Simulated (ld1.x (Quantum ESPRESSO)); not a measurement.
# Pseudopotential generation for tungsten: PAW, PBE

Aim: build the potential from the settings below, then test how well it stands in for the atom: other configurations, scattering, ghost states and the plane-wave cutoff that it needs.

The numbers are computed with ld1.x (Quantum ESPRESSO) 7.5 (PBE, scalar-relativistic, spin-unpolarised reference atom).

## Step 1: The design

Typed settings, in words:

| Quantity | Value |
| --- | --- |
| element | tungsten (W, Z = 74) |
| type | PAW |
| frozen core | [Xe] 4f14 |
| valence charge | 6 |
| reference configuration | 5d4 6s2 6p0 |
| partial waves | 6s (bound): rcut 1.95, rcutus 2.60 bohr; 6s channel at 4.9 Ry: rcut 1.95, rcutus 2.60 bohr; 6p (bound, empty): rcut 2.40, rcutus 3.05 bohr; 6p channel at 0.55 Ry: rcut 2.40, rcutus 3.05 bohr; 5d (bound): rcut 2.25, rcutus 2.90 bohr; 5d channel at 0.71 Ry: rcut 2.25, rcutus 2.90 bohr |
| local potential | all-electron potential smoothed inside 2.05 bohr (lloc = -2) |
| core correction | not asked for |
| augmentation charge | BESSEL, radius 1.70 bohr |

The nodes and maxima of the atom's own shells, from an earlier all-electron run, set the scale for the radii.

All-electron outer shells of the reference configuration (PBE, scalar-relativistic, ld1.x):

| shell | level (eV) | outermost node (bohr) | outermost maximum (bohr) |
| --- | --- | --- | --- |
| 5p | -43.20 | 0.57 | 1.09 |
| 4f | -33.21 | – | 0.43 |
| 6s | -5.71 | 1.28 | 2.67 |
| 5d | -4.48 | 0.63 | 1.49 |
| 6p | -1.36 | 1.54 | 3.75 |

## Step 2: Generating the potential

W.in

```
 &input
   title='W', zed=74., rel=1, dft='PBE', iswitch=3,
   config='[Xe] 4f14 5d4 6s2 6p0',
   nld=3, rlderiv=3.30, eminld=-2.0, emaxld=5.0, deld=0.02
 /
 &inputp
   pseudotype=3, lpaw=.true., tm=.true., lloc=-2, rcloc=2.05,
   nlcc=.false.,
   which_augfun='BESSEL', rmatch_augfun=1.70,
   file_pseudopw='W.UPF', file_wfcaegen='ae.wfc', file_wfcncgen='nc.wfc', file_beta='beta', file_chi='chi', file_wfcusgen='us.wfc'
 /
6
6S  1  0   2.00   0.00  1.95  2.60  0.0
6S  1  0   0.00   4.90  1.95  2.60  0.0
6P  2  1   0.00   0.00  2.40  3.05  0.0
6P  2  1   0.00   0.55  2.40  3.05  0.0
5D  3  2   4.00   0.00  2.25  2.90  0.0
5D  3  2   0.00   0.71  2.25  2.90  0.0
 &test
   configts(1)='5d4 6s2 6p0'
 /
```

Started as:

```bash
$ ld1.x < W.in > W.out
```

Output in W.out (without the banner and most projector matrices):

```text
     Program LD1 v.7.5
     --------------------------- All-electron run ----------------------------

     W
     scalar relativistic calculation

     atomic number is 74.00
     dft =PBE   lsd =0 sic =0 latt =0  beta=0.20 tr2=1.0E-14
     Exchange-correlation= PBE
                           (   1   4   3   4   0   0   0)
     mesh =1273 r(mesh) =  99.08072 a.u. xmin = -7.00 dx = 0.01250
     1 Ry =  13.60569312 eV, c = 137.03599908

     n l     nl                  e(Ry)          e(Ha)          e(eV)
     1 0     1S 1( 2.00)     -5108.0325     -2554.0163    -69498.3227
     2 0     2S 1( 2.00)      -881.6250      -440.8125    -11995.1197
     2 1     2P 1( 6.00)      -770.9375      -385.4687    -10489.1389
     3 0     3S 1( 2.00)      -203.0444      -101.5222     -2762.5605
     3 1     3P 1( 6.00)      -170.2715       -85.1358     -2316.6624
     4 0     4S 1( 2.00)       -41.8880       -20.9440      -569.9155
     4 1     4P 1( 6.00)       -31.1402       -15.5701      -423.6836
     3 2     3D 1(10.00)      -132.6048       -66.3024     -1804.1802
     5 0     5S 1( 2.00)        -5.8117        -2.9059       -79.0726
     5 1     5P 1( 6.00)        -3.1753        -1.5876       -43.2016
     4 2     4D 1(10.00)       -17.5243        -8.7621      -238.4301
     4 3     4F 1(14.00)        -2.4407        -1.2203       -33.2069
     5 2     5D 1( 4.00)        -0.3293        -0.1646        -4.4800
     6 0     6S 1( 2.00)        -0.4199        -0.2099        -5.7127
     6 1     6P 1( 0.00)        -0.1001        -0.0500        -1.3613

     final scf error:  6.9E-15 reached in  30 iterations

     Etot =  -32285.036163 Ry,  -16142.518081 Ha, -439260.294494 eV

     Ekin =   35580.599384 Ry,   17790.299692 Ha,  484098.716355 eV
     Encl =  -79832.739882 Ry,  -39916.369941 Ha,-1086179.759998 eV
     Eh   =   12612.479938 Ry,    6306.239969 Ha,  171601.531560 eV
     Exc  =    -645.375604 Ry,    -322.687802 Ha,   -8780.782411 eV

     normalization and overlap integrals

     s(1S/1S) =  1.000000  <r> =   0.0183  <r2> =    0.0005  r(max) =   0.0115
     s(2S/2S) =  1.000000  <r> =   0.0776  <r2> =    0.0071  r(max) =   0.0653
     s(2P/2P) =  1.000000  <r> =   0.0694  <r2> =    0.0059  r(max) =   0.0541
     s(3S/3S) =  1.000000  <r> =   0.2010  <r2> =    0.0462  r(max) =   0.1842
     s(3P/3P) =  1.000000  <r> =   0.2013  <r2> =    0.0470  r(max) =   0.1842
     s(4S/4S) =  1.000000  <r> =   0.4495  <r2> =    0.2281  r(max) =   0.4204
     s(4P/4P) =  1.000000  <r> =   0.4780  <r2> =    0.2599  r(max) =   0.4419
     s(3D/3D) =  1.000000  <r> =   0.1824  <r2> =    0.0390  r(max) =   0.1490
     s(5S/5S) =  1.000000  <r> =   1.0670  <r2> =    1.2795  r(max) =   0.9593
     s(5P/5P) =  1.000000  <r> =   1.2493  <r2> =    1.7716  r(max) =   1.0870
     s(4D/4D) =  1.000000  <r> =   0.5113  <r2> =    0.3030  r(max) =   0.4531
     s(4F/4F) =  1.000000  <r> =   0.6078  <r2> =    0.4644  r(max) =   0.4310
     s(5D/5D) =  1.000000  <r> =   2.0741  <r2> =    5.2814  r(max) =   1.4858
     s(6S/6S) =  1.000000  <r> =   3.1762  <r2> =   11.5366  r(max) =   2.6736
     s(6P/6P) =  1.000000  <r> =   4.8422  <r2> =   27.6044  r(max) =   3.7469

     ------------------------ End of All-electron run ------------------------

     --------------------- Generating PAW atomic setup --------------------

      Generating local potential from pseudized AE potential:
      Matching radius rcloc =   2.0500
      Enforcing V''(0)=0 (lloc=-2)

      Local pseudo, rcloc= 2.056 Estimated cut-off energy=     7.73 Ry

      Computing core charge for PAW:

       r > 1.58 : true rho core
       r < 1.58 : rho core = a sin(br)/r    a=   6.15  b=   1.68

      Integrated core pseudo-charge :   7.68
      Wfc-us  6S rcutus= 2.575  Estimated cut-off energy=     6.61 Ry
      Wfc-us  6S rcutus= 2.575  Estimated cut-off energy=    15.95 Ry
      Wfc-us  6P rcutus= 3.068  Estimated cut-off energy=     7.64 Ry
      Wfc-us  6P rcutus= 3.068  Estimated cut-off energy=     8.56 Ry
      Wfc-us  5D rcutus= 2.918  Estimated cut-off energy=    13.79 Ry
      Wfc-us  5D rcutus= 2.918  Estimated cut-off energy=    24.84 Ry

     Required augmentation: BESSEL   radius:    1.700000
     Suggested rho cutoff for augmentation:  34.16 Ry

     Estimated PAW energy = -654.361744 Ryd

     The PAW screened D coefficients
     0.61499     0.41437     0.00000     0.00000     0.00000     0.00000
     0.41437     0.52021     0.00000     0.00000     0.00000     0.00000
     0.00000     0.00000     0.14428     0.20625     0.00000     0.00000
     0.00000     0.00000     0.20625     0.29510     0.00000     0.00000
     0.00000     0.00000     0.00000     0.00000    -0.44820    -0.25284
     0.00000     0.00000     0.00000     0.00000    -0.25284    -1.34673

     The PAW descreened D coefficients (US)
     0.42100     0.51543     0.00000     0.00000     0.00000     0.00000
     0.51543     0.90141     0.00000     0.00000     0.00000     0.00000
     0.00000     0.00000     0.11447     0.13766     0.00000     0.00000
     0.00000     0.00000     0.13766     0.16477     0.00000     0.00000
     0.00000     0.00000     0.00000     0.00000     2.02345    -0.00933
     0.00000     0.00000     0.00000     0.00000    -0.00933    -3.12451

     ------------------- End of pseudopotential generation -------------------

     [... the all-electron block is printed once more ...]


     Computing logarithmic derivative in   3.28611
     Computing logarithmic derivative in   3.28611
     Computing the partial wave expansion
     R is outside the sphere for l=    0 j= 0.00
     R is outside the sphere for l=    0 j= 0.00
     R is outside the sphere for l=    1 j= 0.00
     R is outside the sphere for l=    1 j= 0.00
     R is outside the sphere for l=    2 j= 0.00
     R is outside the sphere for l=    2 j= 0.00

     ---------------------- Testing the pseudopotential ----------------------

     W
     scalar relativistic calculation

     atomic number is 74.00   valence charge is  6.00
     dft = SLA  PW   PBX  PBC   lsd =0 sic =0 latt =0  beta=0.20 tr2=1.0E-14
     mesh =1273 r(mesh) =  99.08072 xmin = -7.00 dx = 0.01250

     n l     nl             e AE (Ry)        e PS (Ry)    De AE-PS (Ry)
     3 2     5D   1( 4.00)       -0.32927       -0.32927       -0.00001
     1 0     6S   1( 2.00)       -0.41988       -0.41986       -0.00002
     2 1     6P   1( 0.00)       -0.10005       -0.10003       -0.00002

     eps = 4.4E-17  iter =  6

     Etot =  -32285.036163 Ry,  -16142.518081 Ha, -439260.294494 eV
     Etotps =  -654.361657 Ry,    -327.180829 Ha,   -8903.043903 eV

     Ekin =      44.123606 Ry,      22.061803 Ha,     600.332240 eV
     Encl =     -66.600302 Ry,     -33.300151 Ha,    -906.143272 eV
     Ehrt =      13.490286 Ry,       6.745143 Ha,     183.544694 eV
     Ecxc =    -645.375247 Ry,    -322.687624 Ha,   -8780.777565 eV

     ---------------------- End of pseudopotential test ----------------------
```

It took 4.7 s on 1 thread of Intel Xeon Platinum 8488C, shared host. This counts the later configuration tests of the new file too.

Partial waves on a coarse radial grid (AE all-electron, PS pseudo):

```
r (bohr)    6p AE   6p PS    6s AE   6s PS
   0.152  -0.0782  0.0017  -0.1287  0.0276
   0.305   0.0896  0.0069   0.1586  0.0567
   0.458   0.0843  0.0156   0.0950  0.0881
   0.610  -0.0443  0.0276  -0.1444  0.1226
   0.762  -0.1505  0.0430  -0.2833  0.1609
   0.915  -0.1958  0.0617  -0.2854  0.2034
   1.068  -0.1869  0.0836  -0.1937  0.2497
   1.220  -0.1424  0.1083  -0.0581  0.2988
   1.372  -0.0784  0.1356   0.0880  0.3498
   1.525  -0.0059  0.1654   0.2256  0.4017
   1.678   0.0673  0.1970   0.3441  0.4524
   1.830   0.1364  0.2296   0.4396  0.4998
   1.982   0.1998  0.2629   0.5134  0.5424
   2.135   0.2566  0.2965   0.5676  0.5788
   2.288   0.3062  0.3292   0.6041  0.6070
   2.440   0.3485  0.3603   0.6257  0.6260
   2.592   0.3841  0.3892   0.6351  0.6351
   2.745   0.4138  0.4153   0.6346  0.6346
   2.898   0.4377  0.4379   0.6260  0.6260
   3.050   0.4562  0.4562   0.6112  0.6112
   3.202   0.4701  0.4701   0.5916  0.5916
   3.355   0.4800  0.4800   0.5685  0.5685
   3.508   0.4861  0.4861   0.5428  0.5428
   3.660   0.4890  0.4890   0.5156  0.5156
   3.812   0.4892  0.4892   0.4877  0.4877
   3.965   0.4870  0.4870   0.4592  0.4592
```

## Step 3: Configuration tests

W.test.in

```
 &input
   title='W', zed=74., rel=1, dft='PBE', iswitch=2,
   config='[Xe] 4f14 5d4 6s2 6p0'
 /
 &test
   file_pseudo='W.UPF', nconf=8,
   configts(1)='5d4 6s2 6p0',
   configts(2)='5d4 6s1 6p0',
   configts(3)='5d4 6s0 6p0',
   configts(4)='5d3 6s0 6p0',
   configts(5)='5d4 6s1.5 6p0',
   configts(6)='5d4 6s0 6p1',
   configts(7)='5d3 6s2 6p0',
   configts(8)='5d5 6s0 6p0'
 /
```

Started as:

```bash
$ ld1.x < W.test.in > W.test.out
```

W.test.out, the pseudopotential blocks, each with the warnings that came before it:

```text
     ---------------------- Testing the pseudopotential ----------------------

     W
     scalar relativistic calculation

     atomic number is 74.00   valence charge is  6.00
     dft =SLA  PW   PBX  PBC   lsd =0 sic =0 latt =0  beta=0.20 tr2=1.0E-14
     mesh =1273 r(mesh) =  99.08072 xmin = -7.00 dx = 0.01250

     n l     nl             e AE (Ry)        e PS (Ry)    De AE-PS (Ry)
     3 2     5D   1( 4.00)       -0.32927       -0.32927       -0.00001
     1 0     6S   1( 2.00)       -0.41988       -0.41986       -0.00002
     2 1     6P   1( 0.00)       -0.10005       -0.10003       -0.00002

     eps = 4.4E-17  iter =  6

     Etot =  -32285.036163 Ry,  -16142.518081 Ha, -439260.294494 eV
     Etotps =  -654.361657 Ry,    -327.180829 Ha,   -8903.043903 eV

     Ekin =      44.123606 Ry,      22.061803 Ha,     600.332240 eV
     Encl =     -66.600302 Ry,     -33.300151 Ha,    -906.143272 eV
     Ehrt =      13.490286 Ry,       6.745143 Ha,     183.544694 eV
     Ecxc =    -645.375247 Ry,    -322.687624 Ha,   -8780.777565 eV

     ---------------------- End of pseudopotential test ----------------------

     ---------------------- Testing the pseudopotential ----------------------

     W
     [...]
     n l     nl             e AE (Ry)        e PS (Ry)    De AE-PS (Ry)
     3 2     5D   1( 4.00)       -0.86192       -0.86142       -0.00051
     1 0     6S   1( 1.00)       -0.89530       -0.89502       -0.00027
     2 1     6P   1( 0.00)       -0.50053       -0.50002       -0.00050

     eps = 9.7E-15  iter = 16

     Etot =  -32284.383265 Ry,  -16142.191633 Ha, -439251.411371 eV
     Etotps =  -653.708631 Ry,    -326.854315 Ha,   -8894.159021 eV
     dEtot_ae =       0.652898 Ry
     dEtot_ps =       0.653027 Ry,   Delta E=      -0.000129 Ry

     [...]
     ---------------------- End of pseudopotential test ----------------------

     ---------------------- Testing the pseudopotential ----------------------

     W
     [...]
     n l     nl             e AE (Ry)        e PS (Ry)    De AE-PS (Ry)
     3 2     5D   1( 4.00)       -1.46122       -1.46424        0.00301
     1 0     6S   1( 0.00)       -1.41739       -1.41918        0.00179
     2 1     6P   1( 0.00)       -0.95514       -0.95531        0.00017

     eps = 7.2E-15  iter = 13

     Etot =  -32283.230847 Ry,  -16141.615423 Ha, -439235.731921 eV
     Etotps =  -652.555742 Ry,    -326.277871 Ha,   -8878.473165 eV
     dEtot_ae =       1.805316 Ry
     dEtot_ps =       1.805916 Ry,   Delta E=      -0.000600 Ry

     [...]
     ---------------------- End of pseudopotential test ----------------------

     Warning: n=3, l=2 expected 0 nodes, found 1
     ---------------------- Testing the pseudopotential ----------------------

     W
     [...]
     n l     nl             e AE (Ry)        e PS (Ry)    De AE-PS (Ry)
     3 2     5D   1( 3.00)       -2.28639       -2.31385        0.02746  !
     1 0     6S   1( 0.00)       -2.08186       -2.10065        0.01879  !
     2 1     6P   1( 0.00)       -1.53018       -1.53904        0.00886  !

     eps = 6.8E-15  iter = 25

     Etot =  -32281.365306 Ry,  -16140.682653 Ha, -439210.349951 eV
     Etotps =  -650.675980 Ry,    -325.337990 Ha,   -8852.897713 eV
     dEtot_ae =       3.670856 Ry
     dEtot_ps =       3.685677 Ry,   Delta E=      -0.014821 Ry

     [...]
     ---------------------- End of pseudopotential test ----------------------

     ---------------------- Testing the pseudopotential ----------------------

     W
     [...]
     n l     nl             e AE (Ry)        e PS (Ry)    De AE-PS (Ry)
     3 2     5D   1( 4.00)       -0.58620       -0.58584       -0.00036
     1 0     6S   1( 1.50)       -0.65091       -0.65085       -0.00007
     2 1     6P   1( 0.00)       -0.29183       -0.29170       -0.00013

     eps = 9.2E-15  iter = 13

     Etot =  -32284.769172 Ry,  -16142.384586 Ha, -439256.661901 eV
     Etotps =  -654.094592 Ry,    -327.047296 Ha,   -8899.410299 eV
     dEtot_ae =       0.266991 Ry
     dEtot_ps =       0.267065 Ry,   Delta E=      -0.000074 Ry

     [...]
     ---------------------- End of pseudopotential test ----------------------

     ---------------------- Testing the pseudopotential ----------------------

     W
     [...]
     n l     nl             e AE (Ry)        e PS (Ry)    De AE-PS (Ry)
     3 2     5D   1( 4.00)       -0.95514       -0.95635        0.00122
     1 0     6S   1( 0.00)       -0.96177       -0.96219        0.00041
     2 1     6P   1( 1.00)       -0.55469       -0.55468       -0.00002

     eps = 1.2E-15  iter = 19

     Etot =  -32283.982473 Ry,  -16141.991236 Ha, -439245.958312 eV
     Etotps =  -653.307418 Ry,    -326.653709 Ha,   -8888.700238 eV
     dEtot_ae =       1.053690 Ry
     dEtot_ps =       1.054240 Ry,   Delta E=      -0.000550 Ry

     [...]
     ---------------------- End of pseudopotential test ----------------------

     ---------------------- Testing the pseudopotential ----------------------

     W
     [...]
     n l     nl             e AE (Ry)        e PS (Ry)    De AE-PS (Ry)
     3 2     5D   1( 3.00)       -0.99174       -0.99596        0.00422
     1 0     6S   1( 2.00)       -0.96542       -0.96624        0.00081
     2 1     6P   1( 0.00)       -0.54328       -0.54262       -0.00066

     eps = 1.6E-15  iter = 14

     Etot =  -32284.387175 Ry,  -16142.193588 Ha, -439251.464568 eV
     Etotps =  -653.711123 Ry,    -326.855561 Ha,   -8894.192924 eV
     dEtot_ae =       0.648988 Ry
     dEtot_ps =       0.650535 Ry,   Delta E=      -0.001547 Ry

     [...]
     ---------------------- End of pseudopotential test ----------------------

     ---------------------- Testing the pseudopotential ----------------------

     W
     [...]
     n l     nl             e AE (Ry)        e PS (Ry)    De AE-PS (Ry)
     3 2     5D   1( 5.00)       -0.74575       -0.74090       -0.00485
     1 0     6S   1( 0.00)       -0.83049       -0.83031       -0.00019
     2 1     6P   1( 0.00)       -0.46085       -0.46075       -0.00009

     eps = 2.6E-15  iter = 12

     Etot =  -32284.323829 Ry,  -16142.161914 Ha, -439250.602699 eV
     Etotps =  -653.646460 Ry,    -326.823230 Ha,   -8893.313148 eV
     dEtot_ae =       0.712334 Ry
     dEtot_ps =       0.715197 Ry,   Delta E=      -0.002864 Ry

     [...]
     ---------------------- End of pseudopotential test ----------------------
```

Energies count from the reference configuration 5d4 6s2 6p0; the error is all-electron less pseudo. A star marks tests that logged a warning.

```tsv
valence configuration	charge	ΔE all-electron (eV)	error AE − PS (meV)
5d4 6s1 6p0	+1	8.883	-1.8
5d4 6s0 6p0	+2	24.563	-8.2
5d3 6s0 6p0 *	+3	49.945	-202
5d4 6s1.5 6p0	+0.5	3.633	-1.0
5d4 6s0 6p1	+1	14.336	-7.5
5d3 6s2 6p0	+1	8.830	-21
5d5 6s0 6p0	+1	9.692	-39
```

## Step 4: Scattering by logarithmic derivatives

Taken from the files of the generation run. The phase is arctan(r·u′/u) with u = r·R, unwrapped, with energies in Ry. A pole is an energy at which the radial function vanishes at the test radius. The pseudo phase is shifted by a multiple of π to meet the all-electron one at the reference energy. Levels narrower than the energy grid can be missing from the poles. The last column is the largest difference on the grid between −1 and +1 Ry.

```tsv
channel	radius (bohr)	reference (Ry)	poles AE	poles PS	window around the reference with phases within 0.05 rad (Ry)	largest difference near zero (rad)
s	3.29	-0.42	0.58	0.55, 2.46	below 1.7	0.009
p	3.29	-0.10	1.68	1.63, 2.58	below 2.1	0.001
d	3.29	-0.33	-0.10, 3.68	-0.10, 3.21	below 1.5	0.002
```

Phases (rad) along the scan:

```
E (Ry)    s AE    s PS    p AE    p PS
 -2.00   1.294   1.293   1.334   1.332
 -1.52   1.214   1.212   1.289   1.288
 -1.04   1.003   1.000   1.211   1.210
 -0.56  -0.128  -0.129   1.035   1.035
 -0.08  -1.301  -1.302   0.377   0.377
  0.40  -1.528  -1.532  -0.995  -0.995
  0.88  -1.628  -1.637  -1.383  -1.383
  1.36  -1.706  -1.729  -1.517  -1.520
  1.84  -1.799  -1.884  -1.594  -1.610
  2.32  -1.969  -4.232  -1.654  -3.623
  2.80  -2.534  -5.154  -1.720  -4.764
  3.28  -3.950  -6.795  -1.816  -4.831
  3.76  -4.400  -7.519  -2.032  -4.903
  4.24  -4.542  -7.681  -2.938  -5.020
  4.72  -4.612  -7.754  -4.180  -5.326
```

## Step 5: Cutoff and ghost test in a Bessel basis

A separate test, outside the generator: the pseudo-atom's Hamiltonian at the reference potential is diagonalised in spherical Bessel functions j_l(qr) that vanish at 20 bohr, with q² up to the cutoff.

All-electron valence levels (Ry): 6s -0.4199, 6p -0.1001, 5d -0.3293. The lowest levels of each channel (Ry) by cutoff; the last column sums, over occupied levels, occupation times the distance from the level at 400 Ry. A positive value at high cutoff is not a bound level.

```
cutoff (Ry)     s #1     p #1     d #1    f #1  Σ f·Δε (mRy)
          8  -0.4197  -0.1000  -0.3216  0.1094          31.2
         10  -0.4198  -0.1000  -0.3274  0.1094           7.6
         12  -0.4199  -0.1001  -0.3289  0.1094           1.5
         15  -0.4199  -0.1001  -0.3291  0.1094           0.9
         18  -0.4199  -0.1001  -0.3292  0.1094           0.5
         21  -0.4199  -0.1001  -0.3292  0.1094           0.2
        400  -0.4199  -0.1001  -0.3293  0.1094           0.0
```

The sum stays within 10 mRy from 10 Ry and within 1 mRy from 15 Ry. The sum leaves out empty levels, which can need more. Ghost test: no level below the all-electron spectrum of its channel (s, p, d, f tested).

## Step 6: Outcome

| quantity | value |
| --- | --- |
| cutoffs for 10 and 1 mRy, occupied levels | 10 Ry and 15 Ry |
| bound ghosts | none found |
| largest test error (AE − PS) | -202 meV, for 5d3 6s0 6p0 (this test logged a warning) |
| largest phase difference near zero energy, channels read | 0.009 rad |
| lowest eigenvalue of the overlap (Bessel basis) | 0.193 (d) |

In words: By total energies transferability is poor: the largest error is 202 meV on 49.9 eV, for 5d3 6s0 6p0. That test lies far up in energy; among those under 40 eV, nearer to bonding, the largest error is 39 meV. It counts as soft on the atom at that tolerance, with 10 Ry needed at the looser tolerance. The slowest occupied level is 5d: taken alone it needs 12 Ry to come within 1 mRy, against 6 Ry or less for 6s. It is free of bound ghosts as far as tested. Near zero energy the phases of the channels with partial waves agree within 0.009 rad. All of this concerns the isolated atom, not yet a solid.
